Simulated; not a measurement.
# KHf2Zr: one candidate of a structure search, part 2 of 4

The task: take a trial cell of KHf2Zr to zero force and stress.

DFT PBE, scalar-relativistic, plane waves, PAW. The steps go on from the part before.

### 3 A loose first relaxation

Input file input.yaml:

```yaml
crystal:
  lattice:
    - [4.61701394, 0.0, 0.0]
    - [0.0, 4.61701394, 0.0]
    - [0.0, 0.0, 3.86360498]
  atoms:
    - { symbol: K, position: [0.5, 0.5, 0.5] }
    - { symbol: Zr, position: [0.0, 0.0, 0.0] }
    - { symbol: Hf, position: [0.5, 0.0, 0.0] }
    - { symbol: Hf, position: [0.0, 0.5, 0.0] }
basis:
  ecutwfc: 420
kpoints:
  mp_grid: { grid: [4, 4, 4] }
hamiltonian:
  xc: pbe
scf:
  occupations: { method: gaussian, width: 0.1 }
  lower_state_search: "off"
output:
  forces: true
  stress: true
  eigenvalues: true
relax:
  adjacent_minimum: "off"
  f_tol: 0.04
  max_steps: 70
  cell: { stress_tol: 0.4 }
```

On the command line:

```console
dft run input.yaml --threads 1 --pin off --max-ram 2560MiB --backend cpu --events-out ev --progress --plain --runs-dir out
```

Log:

```text
Warning: RAYON_NUM_THREADS=1 ignored (pool sized by the plan → 1); use --threads N
Engine: dft, x86_64-unknown-linux-gnu
Pseudopotentials: kind: paw
Pseudopotential: K, paw, valence charge 9, recommended cutoff 420 eV (normal), K.paw
Pseudopotential: Zr, paw, valence charge 12, recommended cutoff 420 eV (normal), Zr.paw
Pseudopotential: Hf, paw, valence charge 26, recommended cutoff 420 eV (normal), Hf.paw
Functional definition: PBE
  parameter kappa = 0.804
  parameter beta = 0.06672455060314922
  exchange = pbe_x(kappa = kappa, mu = beta*pi^2/3)
  correlation = pbe_c(beta = beta)
Crystal: 4 atoms, lattice volume = 82.360 Å³
Basis set: ecut = 420 eV, 1613 PW (Γ), exchange–correlation on 64×64×54 points (8 copies of the dense FFT grid, shifted against one another)
Bands: 44, of which v1, the nominal top of the filled ones, is band 37 counted from 1 (36 counted from 0)
Symmetry: 16 space group operations
Space group: P4/mmm (ITA 123), of the structure as read, at distance tolerance 4.4e-5 Å
k-points: 18 of 64
Non-local potential: K, projectors of the file, l = 0: 3, l = 1: 2, l = 2: 2
Non-local potential: Zr, projectors of the file, l = 0: 3, l = 1: 2, l = 2: 2, l = 3: 2
Non-local potential: Hf, projectors of the file, l = 0: 3, l = 1: 2, l = 2: 2, l = 3: 3
PAW form: soft (Blöchl's): semilocal exchange-correlation on the pseudo side does not see the compensation charge
PAW one-centre angular grid: K, 110 points (default); XC on 64 Gauss nodes
PAW one-centre angular grid: Zr, 590 points (default); XC on 64 Gauss nodes
PAW one-centre angular grid: Hf, 590 points (default); XC on 64 Gauss nodes
Initial density: superposition of atomic densities (neutral atoms: chi_scale 0, normalization atom), corrected by the library's trained network
Initial wavefunctions: pseudopotential atomic-orbital guess
Functional: x = pbe(κ = 0.804, μ = 0.2195149727645171), c = pbe(β = 0.06672455060314922)
SCF iter   1: F=—  HF=-37154.265913 eV  |F-HF|=—  |Δ(HF+E_count)|=         —  Δρ=1.70e-2  dr2=3.54e-1  ethr=1.77e-3  ⟨swp⟩=5.9  Hψ=2702  notcnv=0
preconditioner: auto → Kerker (q_TF=auto, 2.674 Å⁻¹)  [metal: Δε(μ)=0.059 eV  Ē_g=17.304 eV  σ=0.100 eV  W_gap=0.31  n_scr=26 (ndim 8)  ℏωp=33.5 eV  f_vac=0.000  D(μ)=4.30/eV (n_scr^D=38)]
SCF iter   2: F=—  HF=-37154.199439 eV  |F-HF|=—  |Δ(HF+E_count)|=   6.65e-2  Δρ=1.02e-2  dr2=1.40e-1  ethr=4.85e-4  ⟨swp⟩=1.2  Hψ=940  notcnv=0  defer=5
SCF iter   3: F=—  HF=-37154.164987 eV  |F-HF|=—  |Δ(HF+E_count)|=   3.45e-2  Δρ=2.65e-3  dr2=1.21e-2  ethr=1.91e-4  ⟨swp⟩=2.0  Hψ=1200  notcnv=0  defer=5
SCF iter   4: F=—  HF=-37154.158613 eV  |F-HF|=—  |Δ(HF+E_count)|=   6.37e-3  Δρ=1.90e-3  dr2=4.49e-3  ethr=1.66e-5  ⟨swp⟩=2.0  Hψ=1433  notcnv=0  defer=8
SCF iter   5: F=—  HF=-37154.157901 eV  |F-HF|=—  |Δ(HF+E_count)|=   7.12e-4  Δρ=5.80e-4  dr2=5.08e-4  ethr=6.15e-6  ⟨swp⟩=2.0  Hψ=1114  notcnv=0  defer=8
SCF iter   6: F=—  HF=-37154.157793 eV  |F-HF|=—  |Δ(HF+E_count)|=   1.08e-4  Δρ=2.00e-4  dr2=5.30e-5  ethr=6.96e-7  ⟨swp⟩=2.0  Hψ=1220  notcnv=0  defer=8
SCF iter   7: F=—  HF=-37154.157808 eV  |F-HF|=—  |Δ(HF+E_count)|=   1.48e-5  Δρ=7.14e-5  dr2=4.41e-6  ethr=7.26e-8  ⟨swp⟩=2.0  Hψ=1443  notcnv=0  defer=27
SCF iter   8: F=—  HF=-37154.157806 eV  |F-HF|=—  |Δ(HF+E_count)|=   1.77e-6  Δρ=1.45e-5  dr2=2.13e-7  ethr=6.05e-9  ⟨swp⟩=2.0  Hψ=1224  notcnv=0  defer=27
SCF iter   9: F=-37154.157806 eV  HF=-37154.157806 eV  |F-HF|=3.84e-8  |Δ(HF+E_count)|=   1.15e-8  Δρ=5.63e-6  dr2=5.17e-8  ethr=1.37e-10  ⟨swp⟩=9.4  Hψ=3450  notcnv=0
SCF 1 converged in 9 iterations: F = -37154.157806 eV  dr2 = 5.17e-8
relax step   1: F+E_penalty+E_count = -37154.15780587 eV  Δ(F+E_penalty+E_count) = +0.000e0 eV  max|allowed force component| = 3.925e-29 eV/Å  Δτ_max = 0.0000 Å  P = +38.266 GPa  Ω = 82.360 Å³  (9 SCF iters, dr2 threshold 1.00e-7 eV, accepted)
Crystal: 4 atoms, lattice volume = 91.456 Å³
Basis set: ecut = 420 eV, 1801 PW (Γ), exchange–correlation on 64×64×54 points (8 copies of the dense FFT grid, shifted against one another)
Initial density: handed on by an earlier stage of this run
Initial wavefunctions: those handed on with the density
iter 1 solved again at ethr=6.79e-4 eV; its pass at ethr=3.10e-3 eV (dr2=4.96e-1 eV) is discarded
SCF iter   1: F=—  HF=-37156.359258 eV  |F-HF|=—  |Δ(HF+E_count)|=         —  Δρ=1.37e-2  dr2=5.06e-1  ethr=6.79e-4  ⟨swp⟩=1.1  Hψ=3686  notcnv=0
preconditioner: auto → Kerker (q_TF=auto, 2.628 Å⁻¹)  [metal: Δε(μ)=0.014 eV  Ē_g=17.315 eV  σ=0.100 eV  W_gap=0.08  n_scr=30 (ndim 8)  ℏωp=31.8 eV  f_vac=0.000  D(μ)=7.97/eV (n_scr^D=88)]
SCF iter   2: F=—  HF=-37156.294794 eV  |F-HF|=—  |Δ(HF+E_count)|=   6.45e-2  Δρ=6.64e-3  dr2=1.26e-1  ethr=6.79e-4  ⟨swp⟩=1.6  Hψ=827  notcnv=0
SCF iter   3: F=—  HF=-37156.279696 eV  |F-HF|=—  |Δ(HF+E_count)|=   1.51e-2  Δρ=3.12e-3  dr2=1.45e-2  ethr=1.72e-4  ⟨swp⟩=2.0  Hψ=1206  notcnv=0
SCF iter   4: F=—  HF=-37156.266785 eV  |F-HF|=—  |Δ(HF+E_count)|=   1.29e-2  Δρ=2.07e-3  dr2=6.59e-3  ethr=1.98e-5  ⟨swp⟩=2.1  Hψ=1479  notcnv=0
SCF iter   5: F=—  HF=-37156.265482 eV  |F-HF|=—  |Δ(HF+E_count)|=   1.30e-3  Δρ=9.07e-4  dr2=8.28e-4  ethr=9.03e-6  ⟨swp⟩=2.0  Hψ=1447  notcnv=0
SCF iter   6: F=—  HF=-37156.264571 eV  |F-HF|=—  |Δ(HF+E_count)|=   9.11e-4  Δρ=2.53e-4  dr2=7.96e-5  ethr=1.13e-6  ⟨swp⟩=2.0  Hψ=1460  notcnv=0
SCF iter   7: F=—  HF=-37156.264497 eV  |F-HF|=—  |Δ(HF+E_count)|=   7.38e-5  Δρ=1.10e-4  dr2=1.44e-5  ethr=1.09e-7  ⟨swp⟩=2.0  Hψ=1421  notcnv=0
SCF iter   8: F=—  HF=-37156.264463 eV  |F-HF|=—  |Δ(HF+E_count)|=   3.44e-5  Δρ=2.69e-5  dr2=7.87e-7  ethr=1.98e-8  ⟨swp⟩=3.0  Hψ=1644  notcnv=0
SCF iter   9: F=-37156.264463 eV  HF=-37156.264463 eV  |F-HF|=5.96e-8  |Δ(HF+E_count)|=   2.75e-8  Δρ=7.68e-6  dr2=5.46e-8  ethr=5.48e-10  ⟨swp⟩=8.1  Hψ=4070  notcnv=0
SCF 2 converged in 9 iterations: F = -37156.264463 eV  dr2 = 5.46e-8
relax step   2: F+E_penalty+E_count = -37156.26446291 eV  Δ(F+E_penalty+E_count) = -2.107e0 eV  max|allowed force component| = 1.519e-29 eV/Å  Δτ_max = 0.0000 Å  P = +22.305 GPa  Ω = 91.456 Å³  energy of the carried Pulay correction = -3.861e-3 eV  (9 SCF iters, dr2 threshold 4.00e-7 eV, accepted)
Crystal: 4 atoms, lattice volume = 101.201 Å³
Basis set: ecut = 420 eV, 2001 PW (Γ), exchange–correlation on 64×64×54 points (8 copies of the dense FFT grid, shifted against one another)
iter 1 solved again at ethr=8.37e-4 eV; its pass at ethr=3.10e-3 eV (dr2=6.11e-1 eV) is discarded
SCF iter   1: F=—  HF=-37157.663428 eV  |F-HF|=—  |Δ(HF+E_count)|=         —  Δρ=1.34e-2  dr2=6.21e-1  ethr=8.37e-4  ⟨swp⟩=1.0  Hψ=3714  notcnv=0
preconditioner: auto → Kerker (q_TF=auto, 2.584 Å⁻¹)  [metal: Δε(μ)=0.014 eV  Ē_g=13.105 eV  σ=0.100 eV  W_gap=0.08  n_scr=30 (ndim 8)  ℏωp=26.9 eV  f_vac=0.000  D(μ)=9.79/eV (n_scr^D=120)]
SCF iter   2: F=—  HF=-37157.591531 eV  |F-HF|=—  |Δ(HF+E_count)|=   7.19e-2  Δρ=6.59e-3  dr2=1.56e-1  ethr=8.37e-4  ⟨swp⟩=2.1  Hψ=1027  notcnv=0
SCF iter   3: F=—  HF=-37157.575683 eV  |F-HF|=—  |Δ(HF+E_count)|=   1.58e-2  Δρ=3.03e-3  dr2=1.85e-2  ethr=2.13e-4  ⟨swp⟩=2.0  Hψ=1222  notcnv=0
SCF iter   4: F=—  HF=-37157.559154 eV  |F-HF|=—  |Δ(HF+E_count)|=   1.65e-2  Δρ=1.83e-3  dr2=6.70e-3  ethr=2.53e-5  ⟨swp⟩=2.0  Hψ=1184  notcnv=0
SCF iter   5: F=—  HF=-37157.558399 eV  |F-HF|=—  |Δ(HF+E_count)|=   7.55e-4  Δρ=1.43e-3  dr2=1.93e-3  ethr=9.18e-6  ⟨swp⟩=2.0  Hψ=1452  notcnv=0
SCF iter   6: F=—  HF=-37157.556547 eV  |F-HF|=—  |Δ(HF+E_count)|=   1.85e-3  Δρ=2.88e-4  dr2=1.20e-4  ethr=2.65e-6  ⟨swp⟩=2.0  Hψ=1454  notcnv=0
SCF iter   7: F=—  HF=-37157.556651 eV  |F-HF|=—  |Δ(HF+E_count)|=   1.04e-4  Δρ=1.56e-4  dr2=3.30e-5  ethr=1.64e-7  ⟨swp⟩=2.0  Hψ=1432  notcnv=0
SCF iter   8: F=—  HF=-37157.556620 eV  |F-HF|=—  |Δ(HF+E_count)|=   3.13e-5  Δρ=3.82e-5  dr2=1.98e-6  ethr=4.53e-8  ⟨swp⟩=2.0  Hψ=1447  notcnv=0
SCF iter   9: F=-37157.556620 eV  HF=-37157.556620 eV  |F-HF|=8.27e-8  |Δ(HF+E_count)|=   1.85e-7  Δρ=1.92e-5  dr2=2.67e-7  ethr=5.48e-10  ⟨swp⟩=7.7  Hψ=4073  notcnv=0
SCF 3 converged in 9 iterations: F = -37157.556620 eV  dr2 = 2.67e-7
relax step   3: F+E_penalty+E_count = -37157.55661983 eV  Δ(F+E_penalty+E_count) = -1.292e0 eV  max|allowed force component| = 4.911e-29 eV/Å  Δτ_max = 0.0000 Å  P = +11.640 GPa  Ω = 101.201 Å³  energy of the carried Pulay correction = -7.613e-3 eV  (9 SCF iters, dr2 threshold 4.00e-7 eV, accepted)
[... from here on, the SCF cycles and remarks between the steps are left out ...]
relax step   4: F+E_penalty+E_count = -37158.27609443 eV  Δ(F+E_penalty+E_count) = -7.195e-1 eV  max|allowed force component| = 5.660e-29 eV/Å  Δτ_max = 0.0000 Å  P = +4.401 GPa  Ω = 108.862 Å³  energy of the carried Pulay correction = -1.065e-2 eV  (9 SCF iters, dr2 threshold 4.00e-7 eV, accepted)
relax step   5: F+E_penalty+E_count = -37158.66855699 eV  Δ(F+E_penalty+E_count) = -3.925e-1 eV  max|allowed force component| = 2.781e-29 eV/Å  Δτ_max = 0.0000 Å  P = +0.375 GPa  Ω = 111.287 Å³  energy of the carried Pulay correction = -1.224e-2 eV  (8 SCF iters, dr2 threshold 4.00e-7 eV, accepted)
relax step   6: F+E_penalty+E_count = -37158.84565518 eV  Δ(F+E_penalty+E_count) = -1.771e-1 eV  max|allowed force component| = 7.889e-30 eV/Å  Δτ_max = 0.0000 Å  P = -0.292 GPa  Ω = 109.222 Å³  energy of the carried Pulay correction = -1.225e-2 eV  (8 SCF iters, dr2 threshold 4.00e-7 eV, accepted)
relax step   7: F+E_penalty+E_count = -37158.89561250 eV  Δ(F+E_penalty+E_count) = -4.996e-2 eV  max|allowed force component| = 3.195e-29 eV/Å  Δτ_max = 0.0000 Å  P = -0.441 GPa  Ω = 108.063 Å³  energy of the carried Pulay correction = -1.216e-2 eV  (7 SCF iters, dr2 threshold 4.00e-7 eV, accepted)
relax step   8: F+E_penalty+E_count = -37158.93033544 eV  Δ(F+E_penalty+E_count) = -3.472e-2 eV  max|allowed force component| = 7.810e-29 eV/Å  Δτ_max = 0.0000 Å  P = +0.143 GPa  Ω = 104.739 Å³  energy of the carried Pulay correction = -1.165e-2 eV  (8 SCF iters, dr2 threshold 4.00e-7 eV, accepted)
relax step   9: F+E_penalty+E_count = -37158.93262359 eV  Δ(F+E_penalty+E_count) = -2.288e-3 eV  max|allowed force component| = 3.195e-29 eV/Å  Δτ_max = 0.0000 Å  P = -0.118 GPa  Ω = 105.612 Å³  energy of the carried Pulay correction = -1.179e-2 eV  (7 SCF iters, dr2 threshold 4.00e-7 eV, accepted)
relax step  10: F+E_penalty+E_count = -37159.06320438 eV  Δ(F+E_penalty+E_count) = -1.306e-1 eV  max|allowed force component| = 3.155e-29 eV/Å  Δτ_max = 0.0000 Å  P = +1.755 GPa  Ω = 105.612 Å³  stress off target by 2.65e0 GPa  SCF on the basis re-selected at this cell (its energy is not comparable with the rows above)  (8 SCF iters)
relax step  11: F+E_penalty+E_count = -37159.09946263 eV  Δ(F+E_penalty+E_count) = -3.626e-2 eV  max|allowed force component| = 1.343e-28 eV/Å  Δτ_max = 0.0000 Å  P = +0.882 GPa  Ω = 107.214 Å³  energy of the carried Pulay correction = -2.243e-4 eV  (7 SCF iters, dr2 threshold 4.00e-7 eV, accepted)
relax step  12: F+E_penalty+E_count = -37159.11122043 eV  Δ(F+E_penalty+E_count) = -1.176e-2 eV  max|allowed force component| = 1.479e-29 eV/Å  Δτ_max = 0.0000 Å  P = -0.134 GPa  Ω = 109.480 Å³  energy of the carried Pulay correction = -5.490e-4 eV  (7 SCF iters, dr2 threshold 4.00e-7 eV, accepted)
iter 1 solved again at ethr=7.48e-8 eV; its pass at ethr=3.10e-3 eV (dr2=5.46e-5 eV) is discarded
SCF iter   1: F=—  HF=-37159.111675 eV  |F-HF|=—  |Δ(HF+E_count)|=         —  Δρ=5.58e-5  dr2=6.11e-7  ethr=7.48e-8  ⟨swp⟩=3.1  Hψ=4655  notcnv=0
preconditioner: auto → Kerker (q_TF=auto, 2.550 Å⁻¹)  [metal: Δε(μ)=0.017 eV  Ē_g=11.085 eV  σ=0.100 eV  W_gap=0.10  n_scr=38 (ndim 8)  ℏωp=24.3 eV  f_vac=0.000  D(μ)=7.99/eV (n_scr^D=86)]
SCF iter   2: F=—  HF=-37159.111718 eV  |F-HF|=—  |Δ(HF+E_count)|=   4.27e-5  Δρ=3.10e-5  dr2=3.23e-7  ethr=8.38e-10  ⟨swp⟩=2.8  Hψ=1555  notcnv=0
SCF iter   3: F=—  HF=-37159.111718 eV  |F-HF|=—  |Δ(HF+E_count)|=   2.54e-7  Δρ=1.99e-5  dr2=1.18e-7  ethr=4.42e-10  ⟨swp⟩=2.1  Hψ=1402  notcnv=0
SCF iter   4: F=—  HF=-37159.111718 eV  |F-HF|=—  |Δ(HF+E_count)|=   2.50e-7  Δρ=2.35e-6  dr2=8.80e-9  ethr=1.61e-10  ⟨swp⟩=2.0  Hψ=1414  notcnv=0
iter 5 did not close the SCF: its close was put off for the readings that it lacked (scf_convergence_deferred on its scf_iter line)
SCF iter   5: F=-37159.111718 eV  HF=-37159.111718 eV  |F-HF|=8.73e-11  |Δ(HF+E_count)|=  3.06e-10  Δρ=6.63e-7  dr2=7.17e-10  ethr=1.20e-11  ⟨swp⟩=2.0  Hψ=1222  notcnv=0
SCF iter   6: F=-37159.111718 eV  HF=-37159.111718 eV  |F-HF|=7.28e-11  |Δ(HF+E_count)|=  1.24e-10  Δρ=1.55e-7  dr2=3.23e-11  ethr=1.00e-12  ⟨swp⟩=2.6  Hψ=2734  notcnv=0
SCF 13 converged in 6 iterations: F = -37159.111718 eV  dr2 = 3.23e-11
relax step  13: F+E_penalty+E_count = -37159.11171847 eV  Δ(F+E_penalty+E_count) = -4.980e-4 eV  max|allowed force component| = 4.358e-29 eV/Å  Δτ_max = 0.0000 Å  P = -0.138 GPa  Ω = 109.480 Å³  stress off target by 3.47e-1 GPa  SCF on the basis re-selected at this cell (its energy is not comparable with the rows above)  (6 SCF iters)
basis re-selected at this cell: Δ(F+E_penalty+E_count) = -4.980e-4 eV, ΔP = -0.004 GPa vs the last step (what re-selecting the basis moved, of the pressure what is left beyond the Pulay correction that the steps carried, after the strain that the cell walked since its last selection, with what the two solves' SCF thresholds leave and, on support functions, any second-order correction that the steps lacked; it is no measure of the basis error at this ecutwfc). This SCF's stress stands 3.47e-1 GPa from its target on what of the cell is left free (relax.cell.stress_tol is 4.00e-1 GPa) and its largest allowed force component is 4.36e-29 eV/Å (relax.f_tol is 4.00e-2 eV/Å): within both
SCF converged after 6 iterations
Free energy (F): -37159.111718 eV
Harris-Foulkes:  -37159.111718 eV  (|F-HF|=7.28e-11)
Internal energy: -37159.071750 eV  (E = F + TS)
E sigma→0 (E₀):  -37159.091734 eV
Entropy (-TS):   -0.039968 eV (-9.992 meV/atom)
Fermi energy:    12.568479 eV
--- Per-component energies (eV) ---
  E_band       = -478.755385
  E_kinetic    = 1433.913152
  E_local      = -14100.148042  (includes V_loc(G=0)·N_el)
  E_nonlocal   = -2393.861053
  E_hartree    = 6365.141324
  E_xc         = -893.746229
  E_vxc        = -883.800140  (∫ρ·V_xc dr)
  E_paw        = -17591.375940  (= ΣΔE_a)
  E_vpaw       = 2734.858015  (= ΣTr[D̂ρ^β])
  E_aug_tail   = 0.000020  (compensation charges beyond the density's cutoff)
  E_ewald      = -9978.994984
  E_smearing   = -0.039968  (= −TS)
  E_closure    = -0.000000  (closes the sum)
  Σ components = -37159.111718   (vs F -37159.111718, Δ=0.00e0)
--- Forces (eV/Å), atoms counted from 1 ---
  atom   1  K      0.00000000    -0.00000000    -0.00000000
  atom   2  Zr     0.00000000     0.00000000     0.00000000
  atom   3  Hf    -0.00000000     0.00000000    -0.00000000
  atom   4  Hf     0.00000000     0.00000000     0.00000000
  max |Σ_I F_I| component: 2.92e-29 eV/Å
--- Stress (GPa, compression-positive) ---
       -0.033786       0.000000       0.000000
        0.000000      -0.033786       0.000000
        0.000000       0.000000      -0.346989
  P = ⅓ Tr σ = -0.1382 GPa (-1.382 kbar)
--- Band table (eV; the first three rows and the last of 18) ---
  k-point 0: bands = ["-49.9427", "-49.9418", "-35.8792", "-18.7831", "-18.7831", "-18.5165", "-18.5165", "-18.3407", "-18.3370", "-18.2279", "-13.8943", "-13.8943", "-13.7133", "-1.8250", "-1.8250", "-1.3612", "0.0204", "0.0204", "0.0359", "0.0384", "0.0578", "0.0578", "0.0794", "0.0817", "0.0898", "0.0898", "0.1509", "0.1509", "0.1751", "0.1760", "7.2006", "9.6010", "10.3380", "11.2276", "11.4207", "11.4985", "12.4478", "13.1330", "13.1330", "13.9199", "14.3068", "14.3068", "15.1994", "15.5051"]
  k-point 1: bands = ["-49.9348", "-49.9339", "-35.8577", "-18.7647", "-18.7647", "-18.5305", "-18.5115", "-18.4979", "-18.4979", "-18.1488", "-13.9521", "-13.8697", "-13.8697", "-1.9177", "-1.7588", "-1.7588", "0.0271", "0.0276", "0.0281", "0.0281", "0.0589", "0.0589", "0.0754", "0.0786", "0.0934", "0.0934", "0.1600", "0.1610", "0.1616", "0.1616", "8.3729", "10.7900", "10.8315", "11.5292", "11.5292", "11.9350", "12.2618", "12.3164", "13.8410", "13.8410", "14.2581", "14.4592", "14.7392", "14.7392"]
  k-point 2: bands = ["-49.9269", "-49.9260", "-35.8360", "-18.7462", "-18.7462", "-18.7037", "-18.6811", "-18.4792", "-18.4792", "-18.0799", "-14.1819", "-13.8450", "-13.8450", "-2.4209", "-1.6909", "-1.6909", "0.0177", "0.0184", "0.0351", "0.0351", "0.0598", "0.0598", "0.0714", "0.0756", "0.0981", "0.0981", "0.1473", "0.1485", "0.1728", "0.1728", "10.0201", "10.5801", "10.5801", "11.4567", "11.4767", "12.1499", "12.9141", "12.9141", "12.9229", "14.4241", "14.4241", "14.7891", "15.0252", "15.5816"]
  k-point 17: bands = ["-49.9265", "-49.9265", "-35.8374", "-18.7587", "-18.7322", "-18.6841", "-18.6841", "-18.4488", "-18.4329", "-18.0981", "-14.1850", "-13.9182", "-13.9182", "-2.3848", "-1.6741", "-1.6741", "0.0234", "0.0234", "0.0360", "0.0363", "0.0563", "0.0600", "0.0740", "0.0740", "0.0940", "0.1006", "0.1470", "0.1470", "0.1693", "0.1701", "11.0226", "11.2732", "11.2732", "11.3697", "11.8541", "11.8541", "12.5228", "13.1310", "13.2996", "13.3484", "13.8706", "13.8706", "14.1720", "15.2306"]
--- Relaxed structure (11 steps of the walk, 11 accepted, 2 SCFs on fresh bases) ---
  F+E_penalty+E_count = -37159.11171847 eV   max|allowed force component| = 4.358e-29 eV/Å   (the final SCF, on the basis selected at the relaxed cell)
  cell:  # Å, volume = 109.4803 Å³
    - [5.8307265650768105, -1.6350083018873516e-33, 0.0]
    - [-1.6350083018873516e-33, 5.8307265650768105, 0.0]
    - [0.0, 0.0, 3.2202574425456323]
  atoms:
    - { symbol: K, position: [0.5, 0.5, 0.5000000000000001] }
    - { symbol: Zr, position: [3.84757145325344e-35, 5.429197891335806e-36, 0.0] }
    - { symbol: Hf, position: [0.5, -2.8351363999510535e-36, 0.0] }
    - { symbol: Hf, position: [-2.636086496897862e-35, 0.5, 0.0] }
```

Wall time 2.1 min (1 thread of Intel Xeon Platinum 8175M at 2.50GHz (Skylake/Cascade Lake), shared host); peak memory 0.47 GiB.

Step by step:

| step | energy from step 1 (eV/cell) | largest force component (eV/Å) | pressure (GPa) | volume (Å³) |
| --- | --- | --- | --- | --- |
| 1 | 0.0000 | 0.0000 | 38.27 | 82.36 |
| 2 | -2.1067 | 0.0000 | 22.31 | 91.46 |
| 3 | -3.3988 | 0.0000 | 11.64 | 101.20 |
| 4 | -4.1183 | 0.0000 | 4.40 | 108.86 |
| 5 | -4.5108 | 0.0000 | 0.37 | 111.29 |
| 6 | -4.6878 | 0.0000 | -0.29 | 109.22 |
| 7 | -4.7378 | 0.0000 | -0.44 | 108.06 |
| 8 | -4.7725 | 0.0000 | 0.14 | 104.74 |
| 9 | -4.7748 | 0.0000 | -0.12 | 105.61 |
| 10 | -4.9054 | 0.0000 | 1.76 | 105.61 |
| 11 | -4.9417 | 0.0000 | 0.88 | 107.21 |
| 12 | -4.9534 | 0.0000 | -0.13 | 109.48 |
| 13 | -4.9539 | 0.0000 | -0.14 | 109.48 |

Step 1 is the start. Steps 10, 13 each repeat the geometry before them on a plane-wave basis chosen anew, so the energy can jump there without any move.

|  | before | after | change |
| --- | --- | --- | --- |
| a (Å) | 4.617 | 5.831 | +26.3 % |
| b (Å) | 4.617 | 5.831 | +26.3 % |
| c (Å) | 3.864 | 3.220 | -16.7 % |
| volume (Å³/atom) | 20.59 | 27.37 | +32.9 % |
| shortest distance (Å) | 2.309 | 2.915 | +26.3 % |
| space group (0.01 Å) | P4/mmm | P4/mmm | same |

The run keeps the 16 symmetry operations of the start, so it could not have lowered the symmetry.

### 4 Coarse relaxation, continued

The end of the coarse run is made exact in the group found at a tolerance of 0.06 Å and reduced to its primitive cell.

input.yaml: that of step 3 with these lines changed.

```diff
@@ -2,5 +2,5 @@
   lattice:
-    - [4.61701394, 0.0, 0.0]
-    - [0.0, 4.61701394, 0.0]
-    - [0.0, 0.0, 3.86360498]
+    - [5.8307265651, 0.0, 0.0]
+    - [0.0, 5.8307265651, 0.0]
+    - [0.0, 0.0, 3.2202574425]
   atoms:
@@ -13,3 +13,3 @@
 kpoints:
-  mp_grid: { grid: [4, 4, 4] }
+  mp_grid: { grid: [4, 4, 6] }
 hamiltonian:
```

On the command line:

```console
dft run input.yaml --threads 1 --pin off --max-ram 2560MiB --backend cpu --events-out ev --progress --plain --runs-dir out
```

Log, shortened:

```text
Warning: RAYON_NUM_THREADS=1 ignored (pool sized by the plan → 1); use --threads N
[...]
[... 5 set-up lines as earlier in the session ...]
[...]
Crystal: 4 atoms, lattice volume = 109.480 Å³
[...]
  cell:  # Å, volume = 108.1300 Å³
    - [5.819415974963033, 0.0, 0.0]
    - [0.0, 5.819415974963033, 0.0]
    - [0.0, 0.0, 3.192914826813572]
  atoms:
    - { symbol: K, position: [0.5000000000000001, 0.5000000000000001, 0.5000000000000001] }
    - { symbol: Zr, position: [-2.0644189052644734e-35, 8.257675621057893e-36, 0.0] }
    - { symbol: Hf, position: [0.5000000000000001, -8.257675621057893e-36, 0.0] }
    - { symbol: Hf, position: [2.8901864673702626e-35, 0.5000000000000001, 0.0] }
```

Run time: 37 s. Hardware: 1 thread of Intel Xeon Platinum 8175M at 2.50GHz (Skylake/Cascade Lake), shared host; peak memory 0.48 GiB.

Relaxation path:

| step | energy from step 1 (eV/cell) | largest force component (eV/Å) | pressure (GPa) | volume (Å³) |
| --- | --- | --- | --- | --- |
| 1 | 0.0000 | 0.0000 | -0.43 | 109.48 |
| 2 | -0.0024 | 0.0000 | 0.17 | 108.13 |
| 3 | -0.0022 | 0.0000 | 0.17 | 108.13 |

Step 1 is the start. Step 3 repeats the geometry before it on a plane-wave basis chosen anew for that cell, so its energy need not be comparable with the rows above.

|  | before | after | change |
| --- | --- | --- | --- |
| a (Å) | 5.831 | 5.819 | -0.2 % |
| b (Å) | 5.831 | 5.819 | -0.2 % |
| c (Å) | 3.220 | 3.193 | -0.8 % |
| volume (Å³/atom) | 27.37 | 27.03 | -1.2 % |
| shortest distance (Å) | 2.915 | 2.910 | -0.2 % |
| space group (0.01 Å) | P4/mmm | P4/mmm | same |

The run keeps the 16 symmetry operations of the start, so it could not have lowered the symmetry.

(Continued in part 3 of 4.)
